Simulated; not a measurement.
# In4SnP3: a trial structure relaxed, part 2 of 2

Aim: relax In4SnP3 from this start, VCu3S4 type (P-43m, No. 215), and see where it ends.

DFT PBE, scalar-relativistic, plane waves, PAW.

### 4 The relaxation

input.yaml reads:

```yaml
crystal:
  lattice:
    - [5.8571924504, 0.0, 0.0]
    - [0.0, 5.8571924504, 0.0]
    - [0.0, 0.0, 5.8571924504]
  atoms:
    - { symbol: In, position: [0.3094855171, 0.3094855171, 0.3094855171] }
    - { symbol: In, position: [0.3094855171, 0.6905144829, 0.6905144829] }
    - { symbol: In, position: [0.6905144829, 0.6905144829, 0.3094855171] }
    - { symbol: In, position: [0.6905144829, 0.3094855171, 0.6905144829] }
    - { symbol: Sn, position: [0.0, 0.0, 0.0] }
    - { symbol: P, position: [0.5, 0.0, 0.0] }
    - { symbol: P, position: [0.0, 0.5, 0.0] }
    - { symbol: P, position: [0.0, 0.0, 0.5] }
basis:
  ecutwfc: 420
kpoints:
  mp_grid: { grid: [6, 6, 6] }
hamiltonian:
  xc: pbe
scf:
  occupations: { method: gaussian, width: 0.1 }
output:
  forces: true
  stress: true
  eigenvalues: true
relax:
  adjacent_minimum: "off"
  f_tol: 0.01
  max_steps: 80
  cell: { stress_tol: 0.05 }
```

The run is started by

```bash
$ dft run input.yaml --threads 1 --pin off --max-ram 2560MiB --backend cpu --events-out ev --progress --plain --runs-dir out
```

Log (excerpt; [...] marks lines left out):

```text
Warning: RAYON_NUM_THREADS=1 ignored (pool sized by the plan → 1); use --threads N
[...]
Pseudopotentials: kind: paw
Pseudopotential: In, paw, valence charge 13, recommended cutoff 420 eV (normal), In.paw
Pseudopotential: Sn, paw, valence charge 14, recommended cutoff 420 eV (normal), Sn.paw
Pseudopotential: P, paw, valence charge 5, recommended cutoff 420 eV (normal), P.paw
Functional definition: PBE
[...]
Crystal: 8 atoms, lattice volume = 200.941 Å³
Basis set: ecut = 420 eV, 3887 PW (Γ), exchange–correlation on 80×80×80 points (8 copies of the dense FFT grid, shifted against one another)
Bands: 49, of which v1, the nominal top of the filled ones, is band 41 counted from 1 (40 counted from 0)
Symmetry: 24 space group operations
Space group: P-43m (ITA 215), of the structure as read, at distance tolerance 5.9e-5 Å
k-points: 20 of 216 (time reversal used)
[...]
  cell:  # Å, volume = 203.4267 Å³
    - [5.881245306668302, -3.5709951052179995e-34, -7.944461020597348e-34]
    - [-2.2870418089598426e-34, 5.881245306668302, -1.6049416203226967e-35]
    - [-7.944461020597348e-34, -1.6049416203226967e-35, 5.881245306668302]
  atoms:
    - { symbol: In, position: [0.30822345352977826, 0.30822345352977826, 0.30822345352977826] }
    - { symbol: In, position: [0.30822345352977826, 0.6917765464702216, 0.6917765464702216] }
    - { symbol: In, position: [0.6917765464702216, 0.6917765464702216, 0.30822345352977826] }
    - { symbol: In, position: [0.6917765464702216, 0.30822345352977826, 0.6917765464702216] }
    - { symbol: Sn, position: [-7.404244826624833e-20, -1.8510612066562051e-19, 1.1106367239937232e-19] }
    - { symbol: P, position: [0.49999999999999994, -1.851061206656207e-19, 1.110636723993723e-19] }
    - { symbol: P, position: [-7.404244826624768e-20, 0.49999999999999994, 1.1106367239937237e-19] }
    - { symbol: P, position: [-7.40424482662478e-20, -1.8510612066562054e-19, 0.49999999999999994] }
```

Wall time 72 s (1 thread of Arm Neoverse V2, shared host); peak memory 0.47 GiB.

Step by step:

```
step  E - E(step 1) (eV/cell)  largest force component (eV/Å)  pressure (GPa)  volume (Å³)
   1                   0.0000                          0.0439            0.45       200.94
   2                  -0.0008                          0.0509           -0.21       204.75
   3                  -0.0045                          0.0028           -0.04       203.43
   4                  -0.0052                          0.0028           -0.04       203.43
```

Step 1 is the start. Step 4 repeats the geometry before it on a plane-wave basis chosen anew for that cell, so its energy need not be comparable with the rows above.

|  | before | after | change |
| --- | --- | --- | --- |
| a (Å) | 5.857 | 5.881 | +0.4 % |
| b (Å) | 5.857 | 5.881 | +0.4 % |
| c (Å) | 5.857 | 5.881 | +0.4 % |
| volume (Å³/atom) | 25.12 | 25.43 | +1.2 % |
| shortest distance (Å) | 2.796 | 2.801 | +0.2 % |
| space group (0.01 Å) | P-43m | P-43m | same |

Forces and stress were held to the start's 24 operations: a distortion of lower symmetry was not tested.

### 5 Changed: structure, ecutrho_ratio 9, xc lda

input.yaml reads:

```yaml
crystal:
  lattice:
    - [5.8812453067, 0.0, 0.0]
    - [0.0, 5.8812453067, 0.0]
    - [0.0, 0.0, 5.8812453067]
  atoms:
    - { symbol: In, position: [0.3082234535, 0.3082234535, 0.3082234535] }
    - { symbol: In, position: [0.3082234535, 0.6917765465, 0.6917765465] }
    - { symbol: In, position: [0.6917765465, 0.6917765465, 0.3082234535] }
    - { symbol: In, position: [0.6917765465, 0.3082234535, 0.6917765465] }
    - { symbol: Sn, position: [0.0, 0.0, 0.0] }
    - { symbol: P, position: [0.5, 0.0, 0.0] }
    - { symbol: P, position: [0.0, 0.5, 0.0] }
    - { symbol: P, position: [0.0, 0.0, 0.5] }
basis:
  ecutwfc: 420
  ecutrho_ratio: 9
kpoints:
  mp_grid: { grid: [6, 6, 6] }
hamiltonian:
  xc: lda
scf:
  occupations: { method: gaussian, width: 0.1 }
output:
  forces: true
  eigenvalues: true
  stress: true
```

The run is started by

```bash
$ dft run input.yaml --threads 1 --pin off --max-ram 2560MiB --backend cpu --events-out ev --progress --plain --runs-dir out
```

Log (excerpt; [...] marks lines left out):

```text
Warning: RAYON_NUM_THREADS=1 ignored (pool sized by the plan → 1); use --threads N
[...]
[... 4 set-up lines as earlier in the session ...]
Functional definition: SPW92
[...]
Crystal: 8 atoms, lattice volume = 203.427 Å³
Basis set: ecut = 420 eV, 3911 PW (Γ)
Bands: 49, of which v1, the nominal top of the filled ones, is band 41 counted from 1 (40 counted from 0)
[... 2 set-up lines as earlier in the session ...]
k-points: 20 of 216 (time reversal used)
[...]
SCF iter   1: F=—  HF=-29885.071440 eV  |F-HF|=—  |Δ(HF+E_count)|=         —  Δρ=8.83e-3  dr2=2.03e-1  ethr=1.77e-3  ⟨swp⟩=9.1  Hψ=4552  notcnv=0
[...]
SCF converged after 7 iterations
Free energy (F): -29885.005750 eV
[...]
E sigma→0 (E₀):  -29884.992330 eV
Entropy (-TS):   -0.026839 eV (-3.355 meV/atom)
Fermi energy:    8.113422 eV
[...]
--- Forces (eV/Å), atoms counted from 1 ---
  atom   1  In    -0.04185607    -0.04185607    -0.04185607
  atom   2  In    -0.04185607     0.04185607     0.04185607
  atom   3  In     0.04185607     0.04185607    -0.04185607
  atom   4  In     0.04185607    -0.04185607     0.04185607
  atom   5  Sn    -0.00000000    -0.00000000     0.00000000
  atom   6  P      0.00000000    -0.00000000     0.00000000
  atom   7  P      0.00000000     0.00000000    -0.00000000
  atom   8  P      0.00000000     0.00000000     0.00000000
[...]
--- Stress (GPa, compression-positive) ---
       -4.247447       0.000000      -0.000000
       -0.000000      -4.247447       0.000000
       -0.000000       0.000000      -4.247447
  P = ⅓ Tr σ = -4.2474 GPa (-42.474 kbar)
--- Band table (eV; the first three rows and the last of 20) ---
[...]
```

Run time: 14 s. Hardware: 1 thread of Arm Neoverse V2, shared host; peak memory 0.54 GiB.

```
    run     ending   energy change  pressure (GPa)  gap (eV)  force (eV/Å)  cycles  time
 step 4  converged               -             0.0      0.00          0.00       -  72 s
variant  converged  not comparable            -4.2      0.00          0.07       7  14 s
```

Total energies don't compare across a change of functional; the pressure goes from 0.0 to -4.2 GPa and the largest force goes from 0.00 to 0.07 eV/Å. The numerical grids changed too.

### 6 Results

The summary covers parts 1 to 2. Changes of volume or cell count from the first structure of part 1.

Formation energies count from the elements, computed with the same settings in runs not shown here.

| quantity | value |
| --- | --- |
| cell | a = 5.881 Å, b = 5.881 Å, c = 5.881 Å, α = 90.00°, β = 90.00°, γ = 90.00° |
| space group | P-43m (No. 215) |
| volume | 25.43 Å³/atom |
| gap on the mesh | none (metal) |
| formation energy from the elements | +0.109 eV/atom |

The space group stayed P-43m, and from the first guess the volume went from 25.04 to 25.43 Å³/atom. The formation energy of +0.11 eV/atom is positive, so the elements lie lower than this structure; another structure of the compound can lie lower.
